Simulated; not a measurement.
# CH8OSi2: molecular dynamics, part 2 of 2

Aim: follow the molecule's vibrations and see whether its bonds hold. The start is relaxed first. Runs: 250 steps of 0.5 fs at constant energy, with velocities drawn for 300 K; 250 steps of 0.5 fs at constant energy, with velocities drawn for 2000 K. SMILES of the start: C[SiH2]O[SiH3].

RKS r2SCAN/STO-3G. Earlier steps stand in the parts before.

**8. Run 2**

250 steps of 0.5 fs at constant energy, with velocities drawn for 2000 K, starting from the last frame of an earlier run, with new velocities.

input.yaml

```yaml
crystal:
  periodic: [false, false, false]
  atoms:
    - { symbol: Si, position_ang: [-0.040445, -0.017064, -0.002817] }
    - { symbol: O, position_ang: [0.056365, -0.097495, 1.697579] }
    - { symbol: Si, position_ang: [-1.32377, -0.569403, 2.585984] }
    - { symbol: H, position_ang: [-1.701011, -1.944334, 2.393323] }
    - { symbol: H, position_ang: [-0.973956, -0.425667, 3.974228] }
    - { symbol: H, position_ang: [-2.440592, 0.30856, 2.187589] }
    - { symbol: H, position_ang: [1.333799, -0.093493, -0.380967] }
    - { symbol: C, position_ang: [-0.701972, 1.642205, -0.58095] }
    - { symbol: H, position_ang: [-1.679683, 1.93862, -0.234834] }
    - { symbol: H, position_ang: [0.007262, 2.418689, -0.281804] }
    - { symbol: H, position_ang: [-0.701873, 1.57555, -1.683789] }
    - { symbol: H, position_ang: [-0.726777, -1.061652, -0.611057] }
basis:
  gaussian: { orbitals: STO-3G }
hamiltonian:
  xc: r2scan
md:
  timestep: 0.5
  n_steps: 250
  ensemble: nve
  temperature: 2000.0
  initial_velocities: maxwell_boltzmann
  seed: 615801
```

On the command line:

```bash
> dft run input.yaml --threads 1 --pin off --max-ram 2048MiB --backend cpu --events-out ev --progress --plain --runs-dir out
```

Standard output (excerpt; [...] marks lines left out):

```text
Warning: RAYON_NUM_THREADS=1 ignored (pool sized by the plan → 1); use --threads N
[...]
Functional definition: r2SCAN
[...]
493 factors; integrals over basis functions are off by at most 1.4e-5 eV
[...]
mean field -18744.32878909 eV, -688.8413776365 hartree, gradient 1.3e-5 eV, S^2 0.000000; 0 other end points of the search recorded, 0 dependent functions left out
[...]
reference -18744.32879626 eV, -688.8413779003 hartree; 25, 25 occupied and 11, 11 virtual orbitals, 493 factors
md step     0: t =     0.00 fs  T =  2000.0 K  F+E_penalty+E_count = -18744.32878909 eV  E_kin = 2.585200 eV  conserved = -18741.74358911 eV  (21 SCF iters)
[...]
md step    18: t =     9.00 fs  T =   961.3 K  F+E_penalty+E_count = -18742.98131490 eV  E_kin = 1.242585 eV  conserved = -18741.73872992 eV  (24 SCF iters)
[...]
md step    36: t =    18.00 fs  T =  1331.8 K  F+E_penalty+E_count = -18743.46263407 eV  E_kin = 1.721482 eV  conserved = -18741.74115205 eV  (21 SCF iters)
[...]
md step    54: t =    27.00 fs  T =  1175.1 K  F+E_penalty+E_count = -18743.25726992 eV  E_kin = 1.518979 eV  conserved = -18741.73829051 eV  (24 SCF iters)
[...]
md step    72: t =    36.00 fs  T =   978.2 K  F+E_penalty+E_count = -18743.00477510 eV  E_kin = 1.264367 eV  conserved = -18741.74040811 eV  (25 SCF iters)
md step    73: t =    36.50 fs  T =   985.5 K  F+E_penalty+E_count = -18743.01479139 eV  E_kin = 1.273889 eV  conserved = -18741.74090257 eV  (25 SCF iters)
md step    74: t =    37.00 fs  T =   979.9 K  F+E_penalty+E_count = -18743.00768434 eV  E_kin = 1.266597 eV  conserved = -18741.74108774 eV  (26 SCF iters)
```

**9. The log goes on: dynamics from the last frame of an earlier run**

The log, continued (excerpt; [...] marks lines left out):

```text
md step    75: t =    37.50 fs  T =   959.1 K  F+E_penalty+E_count = -18742.98066614 eV  E_kin = 1.239733 eV  conserved = -18741.74093358 eV  (26 SCF iters)
[...]
md step    99: t =    49.50 fs  T =  1463.3 K  F+E_penalty+E_count = -18743.63292155 eV  E_kin = 1.891525 eV  conserved = -18741.74139655 eV  (25 SCF iters)
[...]
md step   123: t =    61.50 fs  T =  1352.5 K  F+E_penalty+E_count = -18743.48995666 eV  E_kin = 1.748256 eV  conserved = -18741.74170085 eV  (25 SCF iters)
[...]
md step   147: t =    73.50 fs  T =  1025.4 K  F+E_penalty+E_count = -18743.06356563 eV  E_kin = 1.325424 eV  conserved = -18741.73814135 eV  (25 SCF iters)
[...]
md step   171: t =    85.50 fs  T =  1091.1 K  F+E_penalty+E_count = -18743.14909143 eV  E_kin = 1.410393 eV  conserved = -18741.73869871 eV  (25 SCF iters)
md step   172: t =    86.00 fs  T =  1164.6 K  F+E_penalty+E_count = -18743.24489023 eV  E_kin = 1.505386 eV  conserved = -18741.73950373 eV  (25 SCF iters)
md step   173: t =    86.50 fs  T =  1245.0 K  F+E_penalty+E_count = -18743.34954645 eV  E_kin = 1.609225 eV  conserved = -18741.74032179 eV  (25 SCF iters)
```

**10. More of the same log: dynamics from the last frame of an earlier run**

Output, continued (excerpt; [...] marks lines left out):

```text
md step   174: t =    87.00 fs  T =  1322.1 K  F+E_penalty+E_count = -18743.44992702 eV  E_kin = 1.708970 eV  conserved = -18741.74095711 eV  (25 SCF iters)
[...]
md step   193: t =    96.50 fs  T =   819.3 K  F+E_penalty+E_count = -18742.79857918 eV  E_kin = 1.059048 eV  conserved = -18741.73953073 eV  (26 SCF iters)
[...]
md step   212: t =   106.00 fs  T =  1371.7 K  F+E_penalty+E_count = -18743.51364616 eV  E_kin = 1.773038 eV  conserved = -18741.74060801 eV  (25 SCF iters)
[...]
md step   231: t =   115.50 fs  T =  1613.6 K  F+E_penalty+E_count = -18743.82681707 eV  E_kin = 2.085758 eV  conserved = -18741.74105890 eV  (24 SCF iters)
[...]
md step   249: t =   124.50 fs  T =   756.8 K  F+E_penalty+E_count = -18742.71606100 eV  E_kin = 0.978181 eV  conserved = -18741.73788046 eV  (24 SCF iters)
[...]
Atom 2 at    -1.493376    -0.460523     2.546053 Å, force     2.664736    -0.587738    -1.226467 eV/Å
Atom 3 at    -0.897510    -0.572592     3.874152 Å, force    -0.262870     0.615896     0.016320 eV/Å
Atom 4 at    -2.238792     0.788132     2.352117 Å, force    -0.528462    -0.588256     0.313023 eV/Å
Atom 5 at    -2.039471    -1.815425     2.425611 Å, force    -0.978300     0.593341    -0.233795 eV/Å
Atom 6 at     1.862572    -0.158540    -0.061964 Å, force    -2.278399     1.290011    -0.309183 eV/Å
Atom 7 at    -0.851119     1.576928    -0.216154 Å, force    -0.894310     2.170919    -2.381957 eV/Å
Atom 8 at    -1.070323     1.510353    -1.323070 Å, force    -0.351718     0.462850     1.055233 eV/Å
Atom 9 at    -1.855563     1.482873     0.314216 Å, force     1.702133    -0.293206    -0.569886 eV/Å
Atom 10 at    -0.504603     2.633023    -0.083867 Å, force     0.022547    -0.954718     0.297249 eV/Å
Atom 11 at    -0.362373    -0.894023    -0.985390 Å, force     1.122027     1.227558     0.452914 eV/Å
Dipole moment:    -0.087506     0.316351    -0.195629 e Å
```

Wall time 15 min (1 thread of Arm Neoverse V1, shared host); peak memory 0.12 GiB.

**11. The trajectory**

The trajectory, every 18 steps (energies from step 0):

```csv
time (fs),T (K),potential energy change (meV/atom),total energy change (meV/atom)
0.0,2000,0.0,0.00
9.0,961,112.3,0.40
18.0,1332,72.2,0.20
27.0,1175,89.3,0.44
36.0,978,110.3,0.27
45.0,1167,90.1,0.37
54.0,1328,72.8,0.42
63.0,1266,79.1,0.12
72.0,1005,107.5,0.40
81.0,1046,102.8,0.12
90.0,1440,60.5,0.11
99.0,836,125.9,0.53
108.0,1261,79.9,0.28
117.0,1666,36.2,0.23
125.0,748,135.3,0.45
```

time (fs), T (K) and a bar:
```
      0.0       2000 ##############################
      5.5       1100 ########
     11.0       1253 ############
     16.5       1434 ################
     21.5        866 ###
     27.0       1175 ##########
     32.5       1197 ###########
     38.0        925 ####
     43.5       1188 ###########
     49.0       1432 ################
     54.5       1405 ################
     60.0       1282 #############
     65.0        917 ####
     70.5       1116 #########
     76.0       1313 ##############
     81.5       1083 ########
     87.0       1322 ##############
     92.5       1054 #######
     98.0        766 
    103.5       1397 ################
    108.5       1201 ###########
    114.0       1436 ################
    119.5       1487 ##################
    125.0        748
```

Maxima of the velocity power spectrum (cm⁻¹, relative height; resolution about 530 cm⁻¹): 1000 (100), 2540 (32).

**12. Snapshots as a file**

Positions (Å) and forces (eV/Å):

```xyz
12
time_fs=15.5 T=1383 dE=0.8000
Si    0.087   -0.056   -0.022   -4.663    1.585    0.575
O    -0.037   -0.103    1.622    1.489   -0.110    0.792
Si   -1.346   -0.511    2.535   -0.648    0.135    0.608
H    -1.461   -1.954    2.623   -0.105   -0.103    0.041
H    -1.019    0.053    3.826   -0.057   -0.186    0.206
H    -2.672    0.034    2.206    0.437   -0.143   -0.300
H     1.292   -0.360   -0.534    3.046   -0.553   -0.984
C    -0.756    1.599   -0.390    0.221    1.313   -0.112
H    -1.275    1.874    0.584   -0.352   -0.659   -1.716
H    -0.218    2.533   -0.606    0.913   -0.450    0.061
H    -1.381    1.488   -1.309   -0.464   -0.005    1.297
H    -0.957   -0.893   -0.551    0.184   -0.823   -0.469
12
time_fs=31.0 T=1524 dE=0.6157
Si    0.066   -0.082   -0.098    0.408   -0.945    1.627
O     0.043   -0.131    1.634   -0.224   -0.417    0.275
Si   -1.388   -0.468    2.536    0.515   -0.145   -0.559
H    -1.328   -1.910    2.845   -0.272    0.520    0.129
H    -1.373    0.316    3.834   -0.104   -0.658   -1.379
H    -2.593   -0.254    1.685    0.416    0.057    0.798
H     1.527    0.009   -0.293   -0.690    0.122   -0.375
C    -0.787    1.598   -0.262    1.585    1.311   -1.326
H    -0.654    1.998    0.752   -0.619   -0.072    0.124
H    -0.189    2.347   -0.874   -0.923   -1.220    0.269
H    -1.834    1.636   -0.573   -0.073   -0.066    0.078
H    -0.380   -1.384   -0.753   -0.019    1.514    0.338
12
time_fs=47.0 T=1250 dE=0.9744
Si    0.046   -0.076   -0.031    2.409    2.679   -2.035
O     0.147   -0.232    1.676   -0.738   -1.386    0.237
Si   -1.396   -0.461    2.466   -0.390    1.051    1.251
H    -1.546   -1.704    3.310    0.406    0.882   -0.997
H    -1.603    0.702    3.413    0.514   -1.137   -0.765
H    -2.538   -0.304    1.567    0.240   -0.477   -0.022
H     1.449    0.484   -0.519   -1.865   -1.758    1.082
C    -0.807    1.599   -0.242   -0.120   -0.675    1.098
H    -0.368    2.352    0.424    0.300   -0.245   -0.033
H    -0.593    1.902   -1.250   -0.565    0.539   -0.897
H    -1.863    1.580    0.025   -0.389    0.129   -0.687
H    -0.415   -1.008   -1.159    0.198    0.398    1.769
12
time_fs=62.5 T=1321 dE=0.8796
Si    0.070    0.043    0.054    0.935   -3.232    0.539
O     0.168   -0.473    1.710    0.397    1.335   -0.613
Si   -1.389   -0.414    2.380    0.314   -1.488    0.523
H    -1.242   -1.478    3.360   -0.504    0.320    0.306
H    -1.516    0.875    3.010   -0.698    0.266    0.137
H    -2.475   -0.837    1.460    0.336    0.661    0.502
H     1.467   -0.319   -0.384   -1.187    1.056   -0.215
C    -0.875    1.611   -0.323    0.041    2.003    1.303
H    -0.296    2.547   -0.042   -0.405   -1.099   -0.856
H    -1.321    1.734   -1.347    0.442   -0.311    1.078
H    -1.670    1.619    0.477    0.158   -0.074   -1.295
H    -0.816   -1.089   -0.259    0.171    0.564   -1.409
12
time_fs=78.0 T=1036 dE=1.2505
Si    0.081    0.029    0.119   -2.487    2.849   -0.280
O     0.213   -0.594    1.687   -0.515    0.316    0.715
Si   -1.375   -0.406    2.370   -0.554   -1.130   -0.766
H    -1.508   -0.995    3.667    0.356   -0.558    0.195
H    -1.909    0.873    2.532    0.188    1.790    0.283
H    -2.367   -0.898    1.414    0.292   -0.551    0.329
H     1.224    0.106   -0.612    2.794    0.001   -0.686
C    -0.903    1.683   -0.297   -0.207   -2.229    0.355
H    -0.439    2.521   -0.753    1.340    0.923   -0.429
H    -1.502    1.200   -1.060   -0.349    0.504   -0.764
H    -1.657    2.078    0.357   -0.238    0.149    1.275
H    -0.785   -0.629   -0.761   -0.619   -2.064   -0.226
12
time_fs=94.0 T=950 dE=1.3606
Si    0.046    0.081    0.056    0.863   -1.899    3.521
O     0.186   -0.625    1.708   -1.431    0.888   -1.165
Si   -1.394   -0.412    2.376    1.743   -0.450    0.678
H    -1.250   -0.784    3.774   -0.270    0.389    0.012
H    -1.596    1.021    2.143   -1.187   -0.483    0.561
H    -2.282   -1.414    1.822   -0.648    0.464   -0.292
H     1.399    0.456    0.093    1.172    0.791   -1.013
C    -0.929    1.626   -0.302    1.815    1.753    0.014
H    -0.069    2.064   -0.923   -1.986    0.389    0.465
H    -1.899    1.721   -0.834    0.647   -0.558    0.315
H    -0.954    2.237    0.661   -0.099   -0.712   -1.515
H    -0.037   -1.133   -0.651   -0.620   -0.573   -1.580
12
time_fs=109.5 T=1104 dE=1.1637
Si    0.143    0.030    0.069    2.255    4.489   -4.581
O     0.019   -0.554    1.586    0.363   -0.679    0.978
Si   -1.398   -0.439    2.438   -2.784    1.627    1.857
H    -1.069   -0.481    3.879   -0.001   -0.426   -0.841
H    -2.342    0.738    2.348    1.652   -0.207   -0.226
H    -2.448   -1.340    2.049    0.419   -1.217   -0.041
H     1.444    0.841   -0.134   -0.805   -2.075    0.735
C    -0.855    1.660   -0.318   -0.132   -2.560    2.159
H    -0.694    2.186   -1.234    0.096   -0.174   -1.248
H    -1.879    1.403   -0.116   -1.208    0.555   -0.602
H    -0.576    2.334    0.467    0.270    0.762    0.752
H     0.037   -0.866   -1.112   -0.125   -0.094    1.058
12
time_fs=125.0 T=748 dE=1.6237
Si    0.304    0.131   -0.054   -0.949   -4.158    2.796
O    -0.124   -0.516    1.511    0.732    0.221   -0.209
Si   -1.493   -0.461    2.546    2.665   -0.588   -1.226
H    -0.897   -0.573    3.874   -0.263    0.616    0.016
H    -2.239    0.788    2.352   -0.528   -0.588    0.313
H    -2.039   -1.815    2.426   -0.978    0.593   -0.234
H     1.863   -0.159   -0.062   -2.278    1.290   -0.309
C    -0.851    1.577   -0.216   -0.894    2.171   -2.382
H    -1.070    1.510   -1.323   -0.352    0.463    1.055
H    -1.856    1.483    0.314    1.702   -0.293   -0.570
H    -0.505    2.633   -0.084    0.022   -0.955    0.297
H    -0.362   -0.894   -0.985    1.122    1.228    0.453
```

Reading of run 2. The temperature starts at 2000 K and averages 1163 K in the second half, where it ranges from 748 to 1666 K. The total energy strays from its start by at most 0.67 meV/atom, 0.5 % of the mean kinetic energy, so a step of 0.5 fs is short enough over this time. No bond forms or breaks.

**13. Results**

The summary covers parts 1 to 2.

| quantity | value |
| --- | --- |
| relaxation of the start | 11 moves, 0.176 eV lower |
| run 1: length | 250 steps of 0.5 fs |
| run 1: temperature, first and last step | 300 and 148 K |
| run 1: temperature, second half | mean 147 K, from 77 to 222 K |
| run 1: potential energy, second half | +17 meV/atom from this run's first step |
| run 1: largest change of the total energy | 0.18 meV/atom |
| run 1: bonds formed or broken | 0 |
| run 2: length | 250 steps of 0.5 fs |
| run 2: temperature, first and last step | 2000 and 748 K |
| run 2: temperature, second half | mean 1163 K, from 748 to 1666 K |
| run 2: potential energy, second half | +90 meV/atom from this run's first step |
| run 2: largest change of the total energy | 0.67 meV/atom |
| run 2: bonds formed or broken | 0 |

What this shows: Mean temperatures of the second halves: 147 K, 1163 K. No bond formed or broke in any run. Averages from a run of 125 fs with 12 atoms are rough. The nuclei move classically, without zero-point motion, which matters most for hydrogen. The basis is very small, so the numbers are rough.
